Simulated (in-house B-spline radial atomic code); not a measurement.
# Bk⁴¹⁺: binding energies from hole states

Aim: binding energies of the shells of Bk⁴¹⁺, from runs with electrons taken out, set against the orbital energies of the parent.

The numbers are computed with in-house B-spline radial atomic code version 1 (Dirac-Hartree-Fock, average of configuration, Fermi nucleus, basis-set limit), except any that are marked as measured or tabulated.

## Step 1: Starting point

* element: berkelium (Z = 97)
* charge: +41
* electrons: 56
* configuration: [Kr] 4d10 4f10
* Hamiltonian: Dirac-Coulomb
* nucleus: Fermi, rms radius 5.815 fm

The outer shells:

[Kr] 4d10 4f10
```
[Kr] core
4d [↑↓][↑↓][↑↓][↑↓][↑↓]
4f [↑↓][↑↓][↑↓][↑ ][↑ ][↑ ][↑ ]
```

The boxes draw the filling by Hund's rule, which heavy ions in jj coupling don't follow; these runs average over all states of the configuration.

Settings of the run:

```ini
Z = 97
electrons = 56.0
configuration = [Kr] 4d10 4f10
hamiltonian = dirac
method = hf
spin_polarised = False
nucleus = fermi
rms_radius = 5.815319278795736
mass_number = 247
atomic_mass = 247.070305889
speed_of_light = 137.035999084
```

The reference is known from an earlier run: -31237.900026 hartree in all. Up to eight levels, counted from the top:

| orbital | occupation | energy (eV) | <r> (bohr) |
| --- | --- | --- | --- |
| 3d5/2 | 6 | -5719.83 | 0.1311 |
| 4s1/2 | 2 | -3226.34 | 0.2872 |
| 4p1/2 | 2 | -3040.75 | 0.2838 |
| 4p3/2 | 4 | -2698.51 | 0.3160 |
| 4d3/2 | 4 | -2405.67 | 0.3075 |
| 4d5/2 | 6 | -2341.50 | 0.3168 |
| 4f5/2 | 4.28571 | -1975.03 | 0.2933 |
| 4f7/2 | 5.71429 | -1956.95 | 0.2975 |

## Step 2: The 1s hole

Changes to the settings of step 1:

```diff
@@ -1,4 +1,4 @@
 Z = 97
-electrons = 56.0
-configuration = [Kr] 4d10 4f10
+electrons = 55.0
+configuration = 1s1 2s2 2p6 3s2 3p6 3d10 4s2 4p6 4d10 4f10
 hamiltonian = dirac
```

The program writes no log. Results of the run, from its result record (rounded, main fields):

```text
{
  "status": "converged",
  "iterations": 8,
  "energy [hartree]": {"total": -26311.3042873, "kinetic": 32639.6241009, "nuclear": -66118.6698035, "coulomb": 7534.09829915, "exact_exchange": -366.356883832},
  "breit [hartree]": {"gaunt": 26.78617, "retardation": -3.533537, "frequency_dependence": -0.7148534},
  "qed [hartree]": {"self_energy": 27.08815, "uehling": -7.114655, "wichmann_kroll": 0.4007978},
  "recoil [hartree]": 0.03551219,
  "total_with_corrections [hartree]": -26268.3566978,
  "orbitals [hartree, bohr; first row names the columns]": [
    ["name", "occ", "eps", "<r>"],
    ["1s1/2", 1.0, -5000.1313, 0.01258],
    ["2s1/2", 2.0, -1013.8958, 0.051536],
    ["2p1/2", 2.0, -987.34852, 0.041238],
    ["2p3/2", 4.0, -796.34639, 0.052151],
    ["3s1/2", 2.0, -308.01074, 0.13389],
    ["3p1/2", 2.0, -294.43443, 0.12494],
    ["3p3/2", 4.0, -248.97486, 0.14411],
    ["3d3/2", 4.0, -226.09421, 0.12376],
    ["3d5/2", 6.0, -217.12761, 0.12939],
    ["4s1/2", 2.0, -122.57786, 0.28366],
    ["4p1/2", 2.0, -116.03444, 0.27938],
    ["4p3/2", 4.0, -102.87785, 0.3115],
    ["4d3/2", 4.0, -91.998089, 0.30248],
    ["4d5/2", 6.0, -89.503898, 0.3118],
    ["4f5/2", 4.2857, -75.792094, 0.28813],
    ["4f7/2", 5.7143, -75.083765, 0.29234]
  ],
  "sum_r [bohr^k]": {"-1": 681.7738, "1": 11.13038, "2": 3.239248},
  "energy_minus_base [hartree]": 4926.59574,
  "energy_minus_base_with_corrections [hartree]": 4893.96316
}
```

Run time: 1.2 s. Hardware: 1 thread, shared host.

energy_minus_base is the energy less that of the reference run.

Radial density 4πr²n(r) and radial functions P(r) = rR(r):

| r (bohr) | 4πr²n | 1s1/2 | 4f7/2 |
| --- | --- | --- | --- |
| 0.00106 | 20.15 | 3.3497 | 0.0000 |
| 0.00153 | 31.01 | 4.1573 | 0.0000 |
| 0.00221 | 45.75 | 5.0554 | 0.0000 |
| 0.00318 | 63.36 | 5.9592 | 0.0000 |
| 0.00458 | 80.99 | 6.7417 | 0.0000 |
| 0.00660 | 93.21 | 7.1858 | 0.0001 |
| 0.00951 | 96.12 | 7.0287 | 0.0004 |
| 0.0137 | 96.95 | 6.0781 | 0.0017 |
| 0.0197 | 117.4 | 4.4149 | 0.0061 |
| 0.0284 | 164.9 | 2.4869 | 0.0214 |
| 0.0409 | 189.8 | 0.9826 | 0.0686 |
| 0.0589 | 161.6 | 0.2373 | 0.1982 |
| 0.0849 | 168.3 | 0.0289 | 0.4980 |
| 0.122 | 179.1 | -0.0012 | 1.0293 |
| 0.176 | 115.0 | -0.0020 | 1.6744 |
| 0.254 | 121.6 | 0.0004 | 1.9707 |
| 0.365 | 79.30 | 0.0009 | 1.5276 |
| 0.526 | 12.35 | 0.0003 | 0.6693 |
| 0.758 | 0.3088 | 0.0000 | 0.1281 |
| 1.09 | 0.0007039 | 0.0000 | 0.0074 |

Clear maxima of the radial density (full grid of the record): 0.0095, 0.041, 0.10, 0.25 bohr.

## Step 3: The 2s hole

Changes to the settings of step 2:

```diff
@@ -2,3 +2,3 @@
 electrons = 55.0
-configuration = 1s1 2s2 2p6 3s2 3p6 3d10 4s2 4p6 4d10 4f10
+configuration = 1s2 2s1 2p6 3s2 3p6 3d10 4s2 4p6 4d10 4f10
 hamiltonian = dirac
```

From the record:

```text
{
  "status": "converged",
  "iterations": 8,
  "energy [hartree]": {"total": -30245.84363, "kinetic": 37986.0215549, "nuclear": -75521.0526599, "coulomb": 7705.51061483, "exact_exchange": -416.323139933},
  "breit [hartree]": {"gaunt": 47.32785, "retardation": -4.949552, "frequency_dependence": -1.342992},
  "qed [hartree]": {"self_energy": 40.05288, "uehling": -10.85674, "wichmann_kroll": 0.6143784},
  "recoil [hartree]": 0.03720194,
  "total_with_corrections [hartree]": -30174.960607,
  "orbitals [hartree, bohr; first row names the columns]": [
    ["name", "occ", "eps", "<r>"],
    ["1s1/2", 2.0, -4949.9051, 0.012601],
    ["2s1/2", 1.0, -1008.0269, 0.051957],
    ["2p1/2", 2.0, -975.43496, 0.041635],
    ["2p3/2", 4.0, -789.69301, 0.052474],
    ["3s1/2", 2.0, -306.4355, 0.13434],
    ["3p1/2", 2.0, -292.46483, 0.12566],
    ["3p3/2", 4.0, -247.92429, 0.14464],
    ["3d3/2", 4.0, -225.83035, 0.12403],
    ["3d5/2", 6.0, -216.96808, 0.12959],
    ["4s1/2", 2.0, -122.14953, 0.28452],
    ["4p1/2", 2.0, -115.50101, 0.28056],
    ["4p3/2", 4.0, -102.58547, 0.31234],
    ["4d3/2", 4.0, -91.916987, 0.30285],
    ["4d5/2", 6.0, -89.452592, 0.31206],
    ["4f5/2", 4.2857, -75.858293, 0.2879],
    ["4f7/2", 5.7143, -75.147804, 0.2921]
  ],
  "sum_r [bohr^k]": {"-1": 778.7765, "1": 11.10884, "2": 3.244026},
  "energy_minus_base [hartree]": 992.056396,
  "energy_minus_base_with_corrections [hartree]": 987.35925
}
```

Run time: 1.1 s. Hardware: 1 thread, shared host.

## Step 4: The 2p1/2 hole

In configurations, a minus sign after the shell means j = l − 1/2 and a plus sign j = l + 1/2; the count of electrons follows.

Changes to the settings of step 3:

```diff
@@ -2,3 +2,3 @@
 electrons = 55.0
-configuration = 1s2 2s1 2p6 3s2 3p6 3d10 4s2 4p6 4d10 4f10
+configuration = 1s2 2s2 2p-1 2p+4 3s2 3p6 3d10 4s2 4p6 4d10 4f10
 hamiltonian = dirac
```

From the record:

```text
{
  "status": "converged",
  "iterations": 8,
  "energy [hartree]": {"total": -30278.5797007, "kinetic": 38039.0843299, "nuclear": -75577.216926, "coulomb": 7676.99990318, "exact_exchange": -417.447007846},
  "breit [hartree]": {"gaunt": 45.32469, "retardation": -4.755918, "frequency_dependence": -1.319407},
  "qed [hartree]": {"self_energy": 42.39922, "uehling": -11.48713, "wichmann_kroll": 0.6459263},
  "recoil [hartree]": 0.04096017,
  "total_with_corrections [hartree]": -30207.7313593,
  "orbitals [hartree, bohr; first row names the columns]": [
    ["name", "occ", "eps", "<r>"],
    ["1s1/2", 2.0, -4955.7962, 0.012591],
    ["2s1/2", 2.0, -1007.952, 0.051785],
    ["2p1/2", 1.0, -979.57927, 0.041762],
    ["2p3/2", 4.0, -792.28185, 0.052385],
    ["3s1/2", 2.0, -306.96729, 0.13426],
    ["3p1/2", 2.0, -292.39099, 0.12553],
    ["3p3/2", 4.0, -248.24596, 0.14448],
    ["3d3/2", 4.0, -225.7763, 0.12403],
    ["3d5/2", 6.0, -217.13105, 0.12947],
    ["4s1/2", 2.0, -122.28473, 0.28427],
    ["4p1/2", 2.0, -115.49417, 0.28053],
    ["4p3/2", 4.0, -102.67267, 0.31209],
    ["4d3/2", 4.0, -91.90602, 0.30286],
    ["4d5/2", 6.0, -89.498132, 0.31188],
    ["4f5/2", 4.2857, -75.841758, 0.28796],
    ["4f7/2", 5.7143, -75.133519, 0.29215]
  ],
  "sum_r [bohr^k]": {"-1": 779.3696, "1": 11.11472, "2": 3.24306},
  "energy_minus_base [hartree]": 959.320325,
  "energy_minus_base_with_corrections [hartree]": 954.588497
}
```

It took 1.1 s on 1 thread, shared host.

## Step 5: The 2p3/2 hole

Changes to the settings of step 4:

```diff
@@ -2,3 +2,3 @@
 electrons = 55.0
-configuration = 1s2 2s2 2p-1 2p+4 3s2 3p6 3d10 4s2 4p6 4d10 4f10
+configuration = 1s2 2s2 2p-2 2p+3 3s2 3p6 3d10 4s2 4p6 4d10 4f10
 hamiltonian = dirac
```

From the record:

```text
{
  "status": "converged",
  "iterations": 8,
  "energy [hartree]": {"total": -30462.2728299, "kinetic": 38765.2352011, "nuclear": -76516.2738784, "coulomb": 7710.39248703, "exact_exchange": -421.626639607},
  "breit [hartree]": {"gaunt": 47.22805, "retardation": -4.748742, "frequency_dependence": -1.028343},
  "qed [hartree]": {"self_energy": 42.45784, "uehling": -11.61569, "wichmann_kroll": 0.6545591},
  "recoil [hartree]": 0.0397614,
  "total_with_corrections [hartree]": -30389.2853973,
  "orbitals [hartree, bohr; first row names the columns]": [
    ["name", "occ", "eps", "<r>"],
    ["1s1/2", 2.0, -4948.8228, 0.012597],
    ["2s1/2", 2.0, -1006.1499, 0.051839],
    ["2p1/2", 2.0, -976.21237, 0.041647],
    ["2p3/2", 3.0, -790.83861, 0.052667],
    ["3s1/2", 2.0, -306.67064, 0.13437],
    ["3p1/2", 2.0, -292.47668, 0.12566],
    ["3p3/2", 4.0, -247.80162, 0.14454],
    ["3d3/2", 4.0, -225.88453, 0.124],
    ["3d5/2", 6.0, -216.85042, 0.12966],
    ["4s1/2", 2.0, -122.20469, 0.28444],
    ["4p1/2", 2.0, -115.50394, 0.28056],
    ["4p3/2", 4.0, -102.55626, 0.31239],
    ["4d3/2", 4.0, -91.933353, 0.30279],
    ["4d5/2", 6.0, -89.427087, 0.31214],
    ["4f5/2", 4.2857, -75.861225, 0.28789],
    ["4f7/2", 5.7143, -75.148757, 0.29211]
  ],
  "sum_r [bohr^k]": {"-1": 789.0524, "1": 11.10896, "2": 3.244349},
  "energy_minus_base [hartree]": 775.627196,
  "energy_minus_base_with_corrections [hartree]": 773.034459
}
```

Run time: 1.1 s. Hardware: 1 thread, shared host.

## Step 6: The 3s hole

Changes to the settings of step 5:

```diff
@@ -2,3 +2,3 @@
 electrons = 55.0
-configuration = 1s2 2s2 2p-2 2p+3 3s2 3p6 3d10 4s2 4p6 4d10 4f10
+configuration = 1s2 2s2 2p6 3s1 3p6 3d10 4s2 4p6 4d10 4f10
 hamiltonian = dirac
```

From the record:

```text
{
  "status": "converged",
  "iterations": 8,
  "energy [hartree]": {"total": -30938.5575498, "kinetic": 39105.3821124, "nuclear": -77439.4842269, "coulomb": 7827.99003079, "exact_exchange": -432.445466146},
  "breit [hartree]": {"gaunt": 49.66837, "retardation": -5.168867, "frequency_dependence": -1.307568},
  "qed [hartree]": {"self_energy": 42.07798, "uehling": -11.41963, "wichmann_kroll": 0.6444537},
  "recoil [hartree]": 0.03837512,
  "total_with_corrections [hartree]": -30864.0244311,
  "orbitals [hartree, bohr; first row names the columns]": [
    ["name", "occ", "eps", "<r>"],
    ["1s1/2", 2.0, -4937.7315, 0.012601],
    ["2s1/2", 2.0, -1000.064, 0.051998],
    ["2p1/2", 2.0, -968.07903, 0.041787],
    ["2p3/2", 4.0, -783.83906, 0.052661],
    ["3s1/2", 1.0, -305.3533, 0.13522],
    ["3p1/2", 2.0, -290.05695, 0.12632],
    ["3p3/2", 4.0, -246.04023, 0.1454],
    ["3d3/2", 4.0, -223.9714, 0.1249],
    ["3d5/2", 6.0, -215.33468, 0.13043],
    ["4s1/2", 2.0, -121.75665, 0.28508],
    ["4p1/2", 2.0, -115.07908, 0.28155],
    ["4p3/2", 4.0, -102.23856, 0.31332],
    ["4d3/2", 4.0, -91.586054, 0.30402],
    ["4d5/2", 6.0, -89.16177, 0.31315],
    ["4f5/2", 4.2857, -75.845483, 0.28837],
    ["4f7/2", 5.7143, -75.14382, 0.29252]
  ],
  "sum_r [bohr^k]": {"-1": 798.5658, "1": 11.06405, "2": 3.246392},
  "energy_minus_base [hartree]": 299.342476,
  "energy_minus_base_with_corrections [hartree]": 298.295425
}
```

Wall time 1.1 s (1 thread, shared host).

## Step 7: The 3p1/2 hole

Changes to the settings of step 6:

```diff
@@ -2,3 +2,3 @@
 electrons = 55.0
-configuration = 1s2 2s2 2p6 3s1 3p6 3d10 4s2 4p6 4d10 4f10
+configuration = 1s2 2s2 2p6 3s2 3p-1 3p+4 3d10 4s2 4p6 4d10 4f10
 hamiltonian = dirac
```

From the record:

```text
{
  "status": "converged",
  "iterations": 8,
  "energy [hartree]": {"total": -30953.3748822, "kinetic": 39127.8123588, "nuclear": -77466.264459, "coulomb": 7818.10330006, "exact_exchange": -433.026082162},
  "breit [hartree]": {"gaunt": 49.26669, "retardation": -5.133956, "frequency_dependence": -1.318091},
  "qed [hartree]": {"self_energy": 42.61618, "uehling": -11.56649, "wichmann_kroll": 0.6516602},
  "recoil [hartree]": 0.03927281,
  "total_with_corrections [hartree]": -30878.8196196,
  "orbitals [hartree, bohr; first row names the columns]": [
    ["name", "occ", "eps", "<r>"],
    ["1s1/2", 2.0, -4938.8927, 0.0126],
    ["2s1/2", 2.0, -1000.8506, 0.051949],
    ["2p1/2", 2.0, -968.25047, 0.04182],
    ["2p3/2", 4.0, -784.39893, 0.052648],
    ["3s1/2", 2.0, -304.81727, 0.13489],
    ["3p1/2", 1.0, -290.96065, 0.12665],
    ["3p3/2", 4.0, -246.5694, 0.14528],
    ["3d3/2", 4.0, -223.78543, 0.12484],
    ["3d5/2", 6.0, -215.62033, 0.13036],
    ["4s1/2", 2.0, -121.88036, 0.28513],
    ["4p1/2", 2.0, -114.99414, 0.28135],
    ["4p3/2", 4.0, -102.29423, 0.3132],
    ["4d3/2", 4.0, -91.599571, 0.30395],
    ["4d5/2", 6.0, -89.196206, 0.31303],
    ["4f5/2", 4.2857, -75.817483, 0.28848],
    ["4f7/2", 5.7143, -75.170273, 0.29234]
  ],
  "sum_r [bohr^k]": {"-1": 798.8453, "1": 11.06893, "2": 3.246609},
  "energy_minus_base [hartree]": 284.525144,
  "energy_minus_base_with_corrections [hartree]": 283.500237
}
```

Wall time 1.1 s (1 thread, shared host).

## Step 8: The 3p3/2 hole

Changes to the settings of step 7:

```diff
@@ -2,3 +2,3 @@
 electrons = 55.0
-configuration = 1s2 2s2 2p6 3s2 3p-1 3p+4 3d10 4s2 4p6 4d10 4f10
+configuration = 1s2 2s2 2p6 3s2 3p-2 3p+3 3d10 4s2 4p6 4d10 4f10
 hamiltonian = dirac
```

From the record:

```text
{
  "status": "converged",
  "iterations": 8,
  "energy [hartree]": {"total": -30996.9344129, "kinetic": 39301.3867659, "nuclear": -77700.2523387, "coulomb": 7836.67273814, "exact_exchange": -434.741578178},
  "breit [hartree]": {"gaunt": 49.67215, "retardation": -5.133333, "frequency_dependence": -1.236575},
  "qed [hartree]": {"self_energy": 42.63767, "uehling": -11.60154, "wichmann_kroll": 0.6539761},
  "recoil [hartree]": 0.03893088,
  "total_with_corrections [hartree]": -30921.9031331,
  "orbitals [hartree, bohr; first row names the columns]": [
    ["name", "occ", "eps", "<r>"],
    ["1s1/2", 2.0, -4937.136, 0.012601],
    ["2s1/2", 2.0, -999.98957, 0.051966],
    ["2p1/2", 2.0, -967.79147, 0.041788],
    ["2p3/2", 4.0, -783.39637, 0.052706],
    ["3s1/2", 2.0, -304.47877, 0.13494],
    ["3p1/2", 2.0, -290.24494, 0.12635],
    ["3p3/2", 3.0, -246.35599, 0.14585],
    ["3d3/2", 4.0, -223.84143, 0.12497],
    ["3d5/2", 6.0, -215.02128, 0.13048],
    ["4s1/2", 2.0, -121.81429, 0.2853],
    ["4p1/2", 2.0, -115.05991, 0.28162],
    ["4p3/2", 4.0, -102.18265, 0.31307],
    ["4d3/2", 4.0, -91.558003, 0.30413],
    ["4d5/2", 6.0, -89.12359, 0.31332],
    ["4f5/2", 4.2857, -75.832098, 0.28849],
    ["4f7/2", 5.7143, -75.097352, 0.2928]
  ],
  "sum_r [bohr^k]": {"-1": 801.258, "1": 11.05842, "2": 3.245739},
  "energy_minus_base [hartree]": 240.965613,
  "energy_minus_base_with_corrections [hartree]": 240.416724
}
```

Run time: 1.1 s. Hardware: 1 thread, shared host.

## Step 9: The 3d3/2 hole

Changes to the settings of step 8:

```diff
@@ -2,3 +2,3 @@
 electrons = 55.0
-configuration = 1s2 2s2 2p6 3s2 3p-2 3p+3 3d10 4s2 4p6 4d10 4f10
+configuration = 1s2 2s2 2p6 3s2 3p6 3d-3 3d+6 4s2 4p6 4d10 4f10
 hamiltonian = dirac
```

From the record:

```text
{
  "status": "converged",
  "iterations": 8,
  "energy [hartree]": {"total": -31019.8658036, "kinetic": 39328.1340849, "nuclear": -77734.9021106, "coulomb": 7822.31313765, "exact_exchange": -435.410915613},
  "breit [hartree]": {"gaunt": 49.8246, "retardation": -5.182247, "frequency_dependence": -1.298742},
  "qed [hartree]": {"self_energy": 42.74314, "uehling": -11.60252, "wichmann_kroll": 0.6541144},
  "recoil [hartree]": 0.03916432,
  "total_with_corrections [hartree]": -30944.6882939,
  "orbitals [hartree, bohr; first row names the columns]": [
    ["name", "occ", "eps", "<r>"],
    ["1s1/2", 2.0, -4937.0543, 0.012602],
    ["2s1/2", 2.0, -1000.6915, 0.051967],
    ["2p1/2", 2.0, -968.12344, 0.041785],
    ["2p3/2", 4.0, -784.28056, 0.052668],
    ["3s1/2", 2.0, -305.21933, 0.13485],
    ["3p1/2", 2.0, -290.27037, 0.1263],
    ["3p3/2", 4.0, -246.65339, 0.14526],
    ["3d3/2", 3.0, -224.31088, 0.12544],
    ["3d5/2", 6.0, -215.75268, 0.13031],
    ["4s1/2", 2.0, -121.90174, 0.28511],
    ["4p1/2", 2.0, -115.0978, 0.2815],
    ["4p3/2", 4.0, -102.29901, 0.3132],
    ["4d3/2", 4.0, -91.558903, 0.30352],
    ["4d5/2", 6.0, -89.217433, 0.31296],
    ["4f5/2", 4.2857, -75.772973, 0.28868],
    ["4f7/2", 5.7143, -75.177275, 0.29228]
  ],
  "sum_r [bohr^k]": {"-1": 801.6152, "1": 11.07012, "2": 3.247016},
  "energy_minus_base [hartree]": 218.034222,
  "energy_minus_base_with_corrections [hartree]": 217.631563
}
```

It took 1.1 s on 1 thread, shared host.

## Step 10: Binding energies

| hole | ΔSCF (eV) | with Breit, QED, recoil (eV) | −ε of the parent (eV) | −ε less ΔSCF (eV) |
| --- | --- | --- | --- | --- |
| 1s | 134059.5 | 133171.5 | 134145.7 | 86.19 |
| 2s | 26995.2 | 26867.4 | 27038.4 | 43.19 |
| 2p1/2 | 26104.4 | 25975.7 | 26153.7 | 49.22 |
| 2p3/2 | 21105.9 | 21035.3 | 21148.1 | 42.25 |
| 3s | 8145.52 | 8117.03 | 8163.09 | 17.56 |
| 3p1/2 | 7742.32 | 7714.43 | 7761.41 | 19.09 |
| 3p3/2 | 6557.01 | 6542.07 | 6572.85 | 15.84 |
| 3d3/2 | 5933.01 | 5922.06 | 5952.15 | 19.14 |

**Reading.** Relaxation of the remaining electrons brings each binding energy under −ε, by 86.2 eV for 1s and 19.14 eV for 3d3/2. The difference of the 1s and 2p3/2 holes gives a Kα1 line at 112136.2 eV for this charge state (with Breit, QED and recoil). The spin-orbit splitting of the 2p hole is 4940.34 eV with those corrections. Values are for the free ion, measured from the vacuum level.
